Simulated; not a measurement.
# Mg2Cd3O5: properties of a relaxed candidate, part 3 of 3

The task, for Mg2Cd3O5: see whether it has a gap, which orbitals make up the states near it and how charge is shared, tighten the relaxation, compute its phonons and locate the band edges and the effective masses.

DFT PBE, scalar-relativistic, plane waves, PAW. Earlier steps stand in the parts before.

## Step 6: Phonons at the zone centre

The input, input.yaml:

```yaml
crystal:
  lattice:
    - [1.6069732967, 0.9277864655, 13.3926144415]
    - [-1.6069732967, 0.9277864655, 13.3926144415]
    - [0.0, -1.8555729309, 13.3926144415]
  atoms:
    - { symbol: Mg, position: [0.3987551071, 0.3987551071, 0.3987551071] }
    - { symbol: Mg, position: [0.6012448929, 0.6012448929, 0.6012448929] }
    - { symbol: Cd, position: [0.0, 0.0, 0.0] }
    - { symbol: Cd, position: [0.2025019906, 0.2025019906, 0.2025019906] }
    - { symbol: Cd, position: [0.7974980094, 0.7974980094, 0.7974980094] }
    - { symbol: O, position: [0.7034886923, 0.7034886923, 0.7034886923] }
    - { symbol: O, position: [0.2965113077, 0.2965113077, 0.2965113077] }
    - { symbol: O, position: [0.9060452962, 0.9060452962, 0.9060452962] }
    - { symbol: O, position: [0.5, 0.5, 0.5] }
    - { symbol: O, position: [0.0939547038, 0.0939547038, 0.0939547038] }
basis:
  ecutwfc: 420
kpoints:
  mp_grid: { grid: [12, 12, 12] }
hamiltonian:
  xc: pbe
scf:
  occupations: { method: fixed }
output:
  eigenvalues: true
phonons:
  method: dfpt
  dielectric: true
  rigid_motions: translations
  eigenvectors: true
```

Command:

```console
$ dft run input.yaml --threads 4 --pin off --max-ram 8192MiB --backend cpu --events-out ev --progress --plain --runs-dir out
```

Standard output:

```text
Warning: RAYON_NUM_THREADS=4 ignored (pool sized by the plan → 4); use --threads N
Engine: dft, x86_64-unknown-linux-gnu
Pseudopotentials: kind: paw
Pseudopotential: Mg, paw, valence charge 10, recommended cutoff 420 eV (normal), Mg.paw
Pseudopotential: Cd, paw, valence charge 20, recommended cutoff 420 eV (normal), Cd.paw
Pseudopotential: O, paw, valence charge 6, recommended cutoff 420 eV (normal), O.paw
Functional definition: PBE
  parameter kappa = 0.804
  parameter beta = 0.06672455060314922
  exchange = pbe_x(kappa = kappa, mu = beta*pi^2/3)
  correlation = pbe_c(beta = beta)
Crystal: 10 atoms, lattice volume = 119.805 Å³
Basis set: ecut = 420 eV, 2373 PW (Γ), exchange–correlation on 192×192×192 points (8 copies of the dense FFT grid, shifted against one another)
Bands: 66, of which v1, the nominal top of the filled ones, is band 55 counted from 1 (54 counted from 0)
Symmetry: 12 space group operations
k-points: 476 of 1728 (irreducible under 2 space group operations, time reversal used)
Non-local potential: Mg, projectors of the file, l = 0: 3, l = 1: 2, l = 2: 1
Non-local potential: Cd, projectors of the file, l = 0: 3, l = 1: 2, l = 2: 2, l = 3: 1
Non-local potential: O, projectors of the file, l = 0: 2, l = 1: 2, l = 2: 1
PAW form: soft (Blöchl's): semilocal exchange-correlation on the pseudo side does not see the compensation charge
PAW one-centre angular grid: Mg, 110 points (default); XC on 64 Gauss nodes
PAW one-centre angular grid: Cd, 590 points (default); XC on 64 Gauss nodes
PAW one-centre angular grid: O, 110 points (default); XC on 64 Gauss nodes
Initial density: superposition of atomic densities (neutral atoms: chi_scale 0, normalization atom), corrected by the library's trained network
Initial wavefunctions: pseudopotential atomic-orbital guess
Functional: x = pbe(κ = 0.804, μ = 0.2195149727645171), c = pbe(β = 0.06672455060314922)
SCF iter   1: F=—  HF=-31452.100770 eV  |F-HF|=—  |Δ(HF+E_count)|=         —  Δρ=2.31e-3  dr2=1.84e-2  ethr=1.77e-3  ⟨swp⟩=5.0  Hψ=92840  notcnv=0  defer=4238
preconditioner: auto → Resta (q_TF=auto, 2.690 Å⁻¹)  ε∞=5.2  [insulator: Δε(μ)=0.764 eV  Ē_g=13.878 eV  n_scr=46 (ndim 8)  ℏωp=28.4 eV  f_vac=0.000  ε∞_Penn≈5.2]
SCF iter   2: F=—  HF=-31452.099966 eV  |F-HF|=—  |Δ(HF+E_count)|=   8.05e-4  Δρ=1.29e-3  dr2=2.85e-3  ethr=1.67e-5  ⟨swp⟩=2.0  Hψ=53732  notcnv=0  defer=4284
SCF iter   3: F=—  HF=-31452.099535 eV  |F-HF|=—  |Δ(HF+E_count)|=   4.31e-4  Δρ=3.89e-4  dr2=1.16e-3  ethr=2.60e-6  ⟨swp⟩=2.0  Hψ=44561  notcnv=0  defer=4271
SCF iter   4: F=—  HF=-31452.099331 eV  |F-HF|=—  |Δ(HF+E_count)|=   2.04e-4  Δρ=1.89e-4  dr2=3.18e-5  ethr=1.06e-6  ⟨swp⟩=2.0  Hψ=38879  notcnv=0  defer=4210
SCF iter   5: F=—  HF=-31452.099325 eV  |F-HF|=—  |Δ(HF+E_count)|=   6.01e-6  Δρ=9.82e-5  dr2=9.67e-6  ethr=2.89e-8  ⟨swp⟩=2.0  Hψ=45709  notcnv=0  defer=2420
SCF iter   6: F=—  HF=-31452.099221 eV  |F-HF|=—  |Δ(HF+E_count)|=   1.04e-4  Δρ=2.34e-5  dr2=6.09e-7  ethr=8.79e-9  ⟨swp⟩=2.0  Hψ=45373  notcnv=0  defer=2377
SCF iter   7: F=—  HF=-31452.099221 eV  |F-HF|=—  |Δ(HF+E_count)|=   1.78e-7  Δρ=7.80e-6  dr2=6.40e-8  ethr=5.54e-10  ⟨swp⟩=2.0  Hψ=45260  notcnv=0  defer=2377
SCF iter   8: F=—  HF=-31452.099221 eV  |F-HF|=—  |Δ(HF+E_count)|=   2.02e-8  Δρ=2.23e-6  dr2=5.63e-9  ethr=5.82e-11  ⟨swp⟩=2.1  Hψ=51546  notcnv=0  defer=2377
SCF iter   9: F=—  HF=-31452.099221 eV  |F-HF|=—  |Δ(HF+E_count)|=   1.36e-9  Δρ=1.25e-6  dr2=1.45e-9  ethr=5.12e-12  ⟨swp⟩=2.0  Hψ=45709  notcnv=0  defer=2377
SCF iter  10: F=—  HF=-31452.099221 eV  |F-HF|=—  |Δ(HF+E_count)|=  7.28e-12  Δρ=6.41e-7  dr2=4.61e-10  ethr=1.32e-12  ⟨swp⟩=2.0  Hψ=45709  notcnv=0  defer=2377
SCF iter  11: F=-31452.099221 eV  HF=-31452.099221 eV  |F-HF|=0.00e0  |Δ(HF+E_count)|=  5.82e-11  Δρ=1.16e-7  dr2=2.28e-11  ethr=1.00e-12  ⟨swp⟩=11.0  Hψ=178735  notcnv=0
SCF 1 converged in 11 iterations: F = -31452.099221 eV  dr2 = 2.28e-11
NSCF: frozen V_eff on 5 k-points
DFPT response loops at Γ: preconditioner auto → Resta (q_TF=auto, 2.690 Å⁻¹)  ε∞=8.5 (no band partly filled); β = 1.00, the filter's whole step (`scf.mixing.beta` (0.50) is not read by the response loops at its default; to damp them type it under 1.00, their step now; it binds the ground state too); Broyden in place of MSR1
the run's response loops start from zero, take more passes and end by a threshold: the memory limit or budget leaves too little room for the subspace of the ground state's own states beside the solves, or none could be made (phonons.method)
WARN: field response: the 12×12×12 k-mesh looks too coarse for the field response at k = (0.0000, 0.0000, 0.0000), direct gap 0.854 eV: take ε∞, Z* and everything formed from them as unconverged in the mesh. The response there varies over an interband length of 2.90 Å as this mesh's differences read it, which a coarse mesh reads short; the mesh's real-space period, 38.6 Å, is under 14 times that, 40.5 Å: for the points inside a basis there was no room: the run's memory limit does not hold the making of the basis; else type a denser kpoints.mp_grid, and compare
```

Run time: 65 min. Hardware: 4 threads of Intel Xeon at 2.50GHz (Skylake/Cascade Lake), shared host.

The run hit its time limit, so its numbers aren't used.

## Step 7: Seeking the band edges over the whole zone

The input, input.yaml:

```yaml
crystal:
  lattice:
    - [1.6069852429, 0.9277933626, 13.3938694224]
    - [-1.6069852429, 0.9277933626, 13.3938694224]
    - [0.0, -1.8555867251, 13.3938694224]
  atoms:
    - { symbol: Mg, position: [0.3987493638, 0.3987493638, 0.3987493638] }
    - { symbol: Mg, position: [0.6012506362, 0.6012506362, 0.6012506362] }
    - { symbol: Cd, position: [0.0, 0.0, 0.0] }
    - { symbol: Cd, position: [0.2025093622, 0.2025093622, 0.2025093622] }
    - { symbol: Cd, position: [0.7974906378, 0.7974906378, 0.7974906378] }
    - { symbol: O, position: [0.7034851924, 0.7034851924, 0.7034851924] }
    - { symbol: O, position: [0.2965148076, 0.2965148076, 0.2965148076] }
    - { symbol: O, position: [0.9060522904, 0.9060522904, 0.9060522904] }
    - { symbol: O, position: [0.5, 0.5, 0.5] }
    - { symbol: O, position: [0.0939477096, 0.0939477096, 0.0939477096] }
basis:
  ecutwfc: 420
kpoints:
  mp_grid: { grid: [12, 12, 12] }
  band_path: { path: [VBM, CBM], npoints: 2 }
hamiltonian:
  xc: pbe
scf:
  occupations: { method: gaussian, width: 0.02 }
output:
  forces: false
  stress: false
  eigenvalues: true
checkpoint:
  read: start.run
  write: ck
  compress: false
  write_wavefunctions: false
  write_every: 100000
```

Command:

```console
$ dft run input.yaml --threads 4 --pin off --max-ram 8192MiB --backend cpu --events-out ev --progress --plain --runs-dir out
```

Standard output, shortened:

```text
[...]
SCF converged after 6 iterations
Free energy (F): -31452.099293 eV
[...]
E sigma→0 (E₀):  -31452.099293 eV
Fermi energy:    11.002787 eV
[...]
--- Band table (eV; the first three rows and the last of 189) ---
[...]
```

It took 68 s on 4 threads of Intel Xeon at 2.50GHz (Skylake/Cascade Lake), shared host; peak memory 1.2 GiB.

start.run is the saved state of the run that this one goes on from.

## Step 8: Levels beside the edges

input.yaml, as its differences from that of step 7:

```diff
@@ -20,3 +20,2 @@
   mp_grid: { grid: [12, 12, 12] }
-  band_path: { path: [VBM, CBM], npoints: 2 }
 hamiltonian:
@@ -29,2 +28,35 @@
   eigenvalues: true
+  eigenstates:
+    kpoints:
+      - [0.5, 0.5, 0.5]
+      - [0.505115193, 0.494884807, 0.5]
+      - [0.494884807, 0.505115193, 0.5]
+      - [0.502953258, 0.502953258, 0.494093484]
+      - [0.497046742, 0.497046742, 0.505906516]
+      - [0.542634011, 0.542634011, 0.542634011]
+      - [0.457365989, 0.457365989, 0.457365989]
+      - [0.505705256, 0.498471281, 0.495823462]
+      - [0.494294744, 0.501528719, 0.504176538]
+      - [0.533763786, 0.52652981, 0.530146798]
+      - [0.466236214, 0.47347019, 0.469853202]
+      - [0.532235067, 0.532235067, 0.52597026]
+      - [0.467764933, 0.467764933, 0.47402974]
+      - [0.52927308, 0.523366564, 0.521204629]
+      - [0.47072692, 0.476633436, 0.478795371]
+      - [0.0, 0.0, 0.0]
+      - [0.005115193, -0.005115193, 0.0]
+      - [-0.005115193, 0.005115193, 0.0]
+      - [0.002953258, 0.002953258, -0.005906516]
+      - [-0.002953258, -0.002953258, 0.005906516]
+      - [0.042634011, 0.042634011, 0.042634011]
+      - [-0.042634011, -0.042634011, -0.042634011]
+      - [0.005705256, -0.001528719, -0.004176538]
+      - [-0.005705256, 0.001528719, 0.004176538]
+      - [0.033763786, 0.02652981, 0.030146798]
+      - [-0.033763786, -0.02652981, -0.030146798]
+      - [0.032235067, 0.032235067, 0.02597026]
+      - [-0.032235067, -0.032235067, -0.02597026]
+      - [0.02927308, 0.023366564, 0.021204629]
+      - [-0.02927308, -0.023366564, -0.021204629]
+    e_range: [-2.32675, 2.32675]
 checkpoint:
```

Command:

```console
$ dft run input.yaml --threads 4 --pin off --max-ram 8192MiB --backend cpu --events-out ev --progress --plain --runs-dir out
```

Standard output, shortened:

```text
Warning: checkpoint.read: basis.xc_grid differs: saved 2, current 1 (points along each axis for each point of the dense box; where the key is left out runs that use forces, runs that use the stress, dielectric runs by a finite field, finite-displacement phonons, runs of [...]
Warning: checkpoint.read: basis.fft_grid_basis: the saved state records [[1, -1, 0], [0, 1, 0], [0, -1, 1]]; without it this run's FFT boxes would lie on [[1, 0, -1], [0, 1, -1], [0, 0, 1]]; this run lays them on the saved basis, on which the saved density and orbitals are stored
Warning: RAYON_NUM_THREADS=4 ignored (pool sized by the plan → 4); use --threads N
[...]
[... 1 set-up line as earlier in the session ...]
[...]
Bands: 66, of which v1, the nominal top of the filled ones, is band 55 counted from 1 (54 counted from 0)
[... 2 set-up lines as earlier in the session ...]
k-points: 189 of 1728
[...]
SCF iter   1: F=—  HF=-31452.099294 eV  |F-HF|=—  |Δ(HF+E_count)|=         —  Δρ=4.80e-6  dr2=5.82e-8  ethr=3.25e-8  ⟨swp⟩=4.0  Hψ=79991  notcnv=0
[...]
SCF iter   6: F=-31452.099293 eV  HF=-31452.099293 eV  |F-HF|=0.00e0  |Δ(HF+E_count)|=  1.46e-11  Δρ=5.57e-8  dr2=5.98e-12  ethr=1.00e-12  ⟨swp⟩=1.0  Hψ=25731  notcnv=0
[...]
NSCF: frozen V_eff on 30 k-points
SCF converged after 6 iterations
Free energy (F): -31452.099293 eV
[...]
E sigma→0 (E₀):  -31452.099293 eV
Fermi energy:    11.002787 eV
[...]
--- Band table (eV; the first three rows and the last of 189) ---
[...]
```

Wall time 42 s (4 threads of Intel Xeon at 2.50GHz (Skylake/Cascade Lake), shared host); peak memory 1.2 GiB.

The search puts the valence top at k = (0.500, 0.500, 0.500) and the conduction bottom at (0.000, 0.000, 0.000), 0.83 eV apart.

Curvature masses (electron masses; step 0.02 1/Å; n/a where the band is flat or the point is no extremum):

| carrier | band | x | y | z | [110] | [101] | [011] | [111] |
| --- | --- | --- | --- | --- | --- | --- | --- | --- |
| hole | 55 | 4.16 | 4.17 | 3.87 | 4.19 | 4.09 | 3.23 | 4.94 |
| hole | 54 | 0.42 | 0.42 | 3.87 | 0.42 | 0.75 | 0.79 | 0.58 |
| electron | 56 | 0.18 | 0.18 | 0.18 | 0.18 | 0.18 | 0.18 | 0.18 |

Spin-orbit coupling is left out. With atoms this heavy it can split or remix the bands at the edges, so these masses can change.

## Step 9: What came out

This closing draws on all 3 parts.

```
                                     quantity                                            value
                                          gap                    0.83 eV, indirect on the path
                                Bader charges  Mg +1.73, Cd +1.13 to +1.15, O -1.43 to -1.17 e
                            gap over the zone                                0.83 eV, indirect
valence top, conduction bottom (fractional k)     (0.500, 0.500, 0.500), (0.000, 0.000, 0.000)
                                  hole masses     0.42 to 4.94 m0 along the directions sampled
                              electron masses     0.18 to 0.18 m0 along the directions sampled
```

What this shows: Of the projected weight, the top eV of the valence band is O 2p (92 %), and the lowest eV of the conduction band Cd 5s (39 %) and O 2p (33 %). By Bader's charges (1.7 e at most) the bonding is polar. The curvatures give 0.18 m0 for electrons and 0.42 to 4.94 m0 for holes. These cover the sampled directions only.
